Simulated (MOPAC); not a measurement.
# PM6-DH2 (COSMO dichloromethane, electric field (0.1, 0.1, 0.05) V/angstrom) run of C5H12AlBr (SMILES C[CH2][Al]([Br])[CH](C)C)

What is the energy difference between two shapes of C5H12AlBr at PM6-DH2 (COSMO dichloromethane, electric field (0.1, 0.1, 0.05) V/angstrom)? The job is set up through an ASE script.

The results are computed with MOPAC 23.2.5.

5 further runs of the same task are left out: 5 set aside as unsound or not needed.

### 1 The molecule

C5H12AlBr: 19 atoms, total charge 0, spin state singlet. SMILES: `C[CH2][Al]([Br])[CH](C)C`. Geometry: a rough force-field guess. This is one conformer, not always the lowest.

Some bond lengths: C1–C2 1.518 Å, C2–Al3 2.001 Å, Al3–Br4 2.300 Å, Al3–C5 2.027 Å, C5–C6 1.557 Å, C5–C7 1.512 Å, C1–H8 1.078 Å, C1–H9 1.169 Å, C1–H10 1.060 Å, C2–H11 1.108 Å, C2–H12 1.096 Å, C5–H13 1.054 Å, C6–H14 1.130 Å, C6–H15 1.101 Å, C6–H16 1.128 Å, C7–H17 1.121 Å. Some angles: C1–C2–Al3 112.6°, C2–Al3–Br4 121.7°, C2–Al3–C5 118.4°, Br4–Al3–C5 119.9°, Al3–C5–C6 110.1°, Al3–C5–C7 111.3°, C6–C5–C7 110.6°, C1–C2–H11 106.8°, C1–C2–H12 112.1°, Al3–C2–H11 108.7°.

### 2 Energy and gradient at PM6-DH2 (COSMO dichloromethane, electric field (0.1, 0.1, 0.05) V/angstrom)

File mol.xyz:

```xyz
19

C     -1.197400    -3.068500    -0.281000
C     -0.175000    -1.988100    -0.583800
Al    -0.465000    -0.331300     0.499400
Br    -2.183900    -0.164800     2.018400
C      0.849600     1.197400     0.291600
C      0.471600     2.362800     1.252200
C      0.903700     1.684600    -1.139000
H     -1.176500    -3.304800     0.770200
H     -2.246900    -2.599000    -0.491300
H     -1.067000    -3.922900    -0.894100
H      0.818700    -2.407800    -0.330500
H     -0.184700    -1.696500    -1.639800
H      1.807900     0.855700     0.568000
H      0.457700     2.004200     2.323800
H     -0.542500     2.721600     1.019000
H      1.212300     3.209900     1.179100
H      1.624600     2.534600    -1.259200
H     -0.135000     2.067300    -1.441300
H      1.186000     0.841400    -1.805300
```

File job.py:

```python
from ase.calculators.mopac import MOPAC
from ase.io import read

atoms = read("mol.xyz")
calc = MOPAC(label="job", method="PM6-DH2", task="1SCF GRADIENTS FIELD=(0.1,0.1,0.05) EPS=8.93 AUX(PRECISION=6) THREADS=1")
atoms.calc = calc
e = atoms.get_potential_energy()
print("E =", round(e, 6), "eV")
print("forces (eV/A):")
for sym, f in zip(atoms.get_chemical_symbols(), atoms.get_forces()):
    print(f"{sym:2s} {f[0]:10.5f} {f[1]:10.5f} {f[2]:10.5f}")
print("dipole (e A):", atoms.get_dipole_moment().round(4))
homo, lumo = calc.get_homo_lumo_levels()
print(f"HOMO {homo:.3f} eV, LUMO {lumo:.3f} eV, gap {lumo - homo:.3f} eV")
```

Command:

```console
$ export ASE_MOPAC_COMMAND="mopac PREFIX.mop > /dev/null 2>&1"
$ python job.py
```

The log of the run:

```text
E = -2.932842 eV
forces (eV/A):
C    -1.55373    2.48980   -0.01843
C     0.05489    0.68297    0.93759
Al    1.24559    0.03446   -0.97973
Br    0.45874    0.00246   -0.37704
C    -1.89410    0.58402    0.83552
C     0.13400   -0.77998    0.21957
C    -1.12341    0.08537   -0.45008
H    -0.13293   -0.51072    0.38880
H     1.09807   -1.00633    0.21553
H     0.00849   -0.70931   -0.36412
H     0.12521    0.40723   -0.08719
H     0.04502    0.10305   -0.09452
H     1.27024   -0.86281    0.50142
H     0.06289    0.37534   -0.78686
H     0.24243    0.19760    0.10345
H    -0.67328   -0.70758    0.01058
H    -0.46157   -0.61032   -0.00455
H     1.14838   -0.29917    0.00208
H    -0.05492    0.52391   -0.05201
dipole (e A): [ 0.2796 -0.0912 -0.381 ]
HOMO -9.540 eV, LUMO 1.293 eV, gap 10.833 eV
```

The calculator wrote job.mop:

```
PM6-DH2 1SCF GRADIENTS FIELD=(0.1,0.1,0.05) EPS=8.93 AUX(PRECISION=6) THREADS=1 DISP RELSCF=0.0001 
Title: ASE calculation

 C  -1.1974 1 -3.0685 1 -0.281 1
 C  -0.175 1 -1.9881 1 -0.5838 1
 Al -0.465 1 -0.3313 1 0.4994 1
 Br -2.1839 1 -0.1648 1 2.0184 1
 C  0.8496 1 1.1974 1 0.2916 1
 C  0.4716 1 2.3628 1 1.2522 1
 C  0.9037 1 1.6846 1 -1.139 1
 H  -1.1765 1 -3.3048 1 0.7702 1
 H  -2.2469 1 -2.599 1 -0.4913 1
 H  -1.067 1 -3.9229 1 -0.8941 1
 H  0.8187 1 -2.4078 1 -0.3305 1
 H  -0.1847 1 -1.6965 1 -1.6398 1
 H  1.8079 1 0.8557 1 0.568 1
 H  0.4577 1 2.0042 1 2.3238 1
 H  -0.5425 1 2.7216 1 1.019 1
 H  1.2123 1 3.2099 1 1.1791 1
 H  1.6246 1 2.5346 1 -1.2592 1
 H  -0.135 1 2.0673 1 -1.4413 1
 H  1.186 1 0.8414 1 -1.8053 1
```

Run time: 0.9 s. Hardware: 1 thread of Arm Neoverse N1, shared host.

### 3 The distorted shape at the same level

File run.py:

```python
from ase.calculators.mopac import MOPAC
from ase import Atoms

molecule = Atoms(
    ['C', 'C', 'Al', 'Br', 'C', 'C', 'C', 'H', 'H', 'H', 'H', 'H', 'H', 'H', 'H', 'H', 'H', 'H', 'H'],
    positions=[
        [-1.150811, -3.251671, -0.375822],
        [-0.090160, -1.951394, -0.608721],
        [-0.408266, -0.319186, 0.534804],
        [-2.219996, -0.189141, 2.029001],
        [0.795499, 1.256055, 0.207949],
        [0.570772, 2.548340, 1.217240],
        [0.881911, 1.559579, -1.146266],
        [-1.200423, -3.283905, 0.776399],
        [-2.324430, -2.590736, -0.340075],
        [-1.192211, -3.842456, -0.903686],
        [0.975787, -2.539388, -0.297326],
        [-0.331289, -1.508008, -1.679182],
        [1.565103, 0.911167, 0.561081],
        [0.694961, 1.911798, 2.251766],
        [-0.712569, 2.841633, 1.092612],
        [1.180767, 3.238195, 1.346262],
        [1.704580, 2.624845, -1.247765],
        [-0.051486, 2.080682, -1.444525],
        [1.222356, 0.888958, -1.817142],
    ],
)
pm = MOPAC(label="job", method="PM6-DH2", task="1SCF GRADIENTS EPS=8.93 FIELD=(0.1,0.1,0.05) AUX(PRECISION=6) THREADS=1", charge=0)
molecule.calc = pm
epot = molecule.get_potential_energy()
print("E =", round(epot, 6), "eV")
print("dipole (e A):", molecule.get_dipole_moment().round(4))
homo, lumo = pm.get_homo_lumo_levels()
print(f"HOMO {homo:.3f} eV, LUMO {lumo:.3f} eV, gap {lumo - homo:.3f} eV")
```

Command:

```console
$ export ASE_MOPAC_COMMAND="mopac PREFIX.mop > /dev/null 2>&1"
$ python run.py
```

The log of the run:

```text
E = 3.489255 eV
dipole (e A): [ 0.2896  0.0258 -0.2461]
HOMO -9.383 eV, LUMO 0.991 eV, gap 10.374 eV
```

The calculator wrote job.mop:

```
PM6-DH2 1SCF GRADIENTS EPS=8.93 FIELD=(0.1,0.1,0.05) AUX(PRECISION=6) THREADS=1 DISP RELSCF=0.0001 
Title: ASE calculation

 C  -1.150811 1 -3.251671 1 -0.375822 1
 C  -0.09016 1 -1.951394 1 -0.608721 1
 Al -0.408266 1 -0.319186 1 0.534804 1
 Br -2.219996 1 -0.189141 1 2.029001 1
 C  0.795499 1 1.256055 1 0.207949 1
 C  0.570772 1 2.54834 1 1.21724 1
 C  0.881911 1 1.559579 1 -1.146266 1
 H  -1.200423 1 -3.283905 1 0.776399 1
 H  -2.32443 1 -2.590736 1 -0.340075 1
 H  -1.192211 1 -3.842456 1 -0.903686 1
 H  0.975787 1 -2.539388 1 -0.297326 1
 H  -0.331289 1 -1.508008 1 -1.679182 1
 H  1.565103 1 0.911167 1 0.561081 1
 H  0.694961 1 1.911798 1 2.251766 1
 H  -0.712569 1 2.841633 1 1.092612 1
 H  1.180767 1 3.238195 1 1.346262 1
 H  1.70458 1 2.624845 1 -1.247765 1
 H  -0.051486 1 2.080682 1 -1.444525 1
 H  1.222356 1 0.888958 1 -1.817142 1
```

Wall time 0.26 s (1 thread of Arm Neoverse N1, shared host).

### 4 Results

Level: PM6-DH2 (COSMO dichloromethane, electric field (0.1, 0.1, 0.05) V/angstrom).

| quantity | value |
| --- | --- |
| first shape: total energy | -38.86689 Eh |
| first shape: dipole moment | 2.31 D |
| first shape: HOMO–LUMO gap | 10.83 eV |
| first shape: dispersion energy | -7.39 kJ/mol |
| first shape: heat of formation at this unrelaxed shape | -67.6 kcal/mol |
| first shape: largest force on an atom | 2.935 eV/Å |
| distorted shape: total energy | -38.63086 Eh |
| distorted shape: dipole moment | 1.83 D |
| distorted shape: HOMO–LUMO gap | 10.37 eV |
| distorted shape: dispersion energy | -7.44 kJ/mol |
| distorted shape: heat of formation at this unrelaxed shape | 80.5 kcal/mol |
| distorted shape: largest force on an atom | 15.573 eV/Å |
| energy change with the atoms displaced | 6.422 eV |

What this shows: With the atoms displaced the energy rises by 6.42 eV (148 kcal/mol). The first shape isn't relaxed at this level, so the change isn't measured from a minimum. The largest force (first shape) is 2.93 eV/Å: the shape isn't a stationary point for this species at this level.
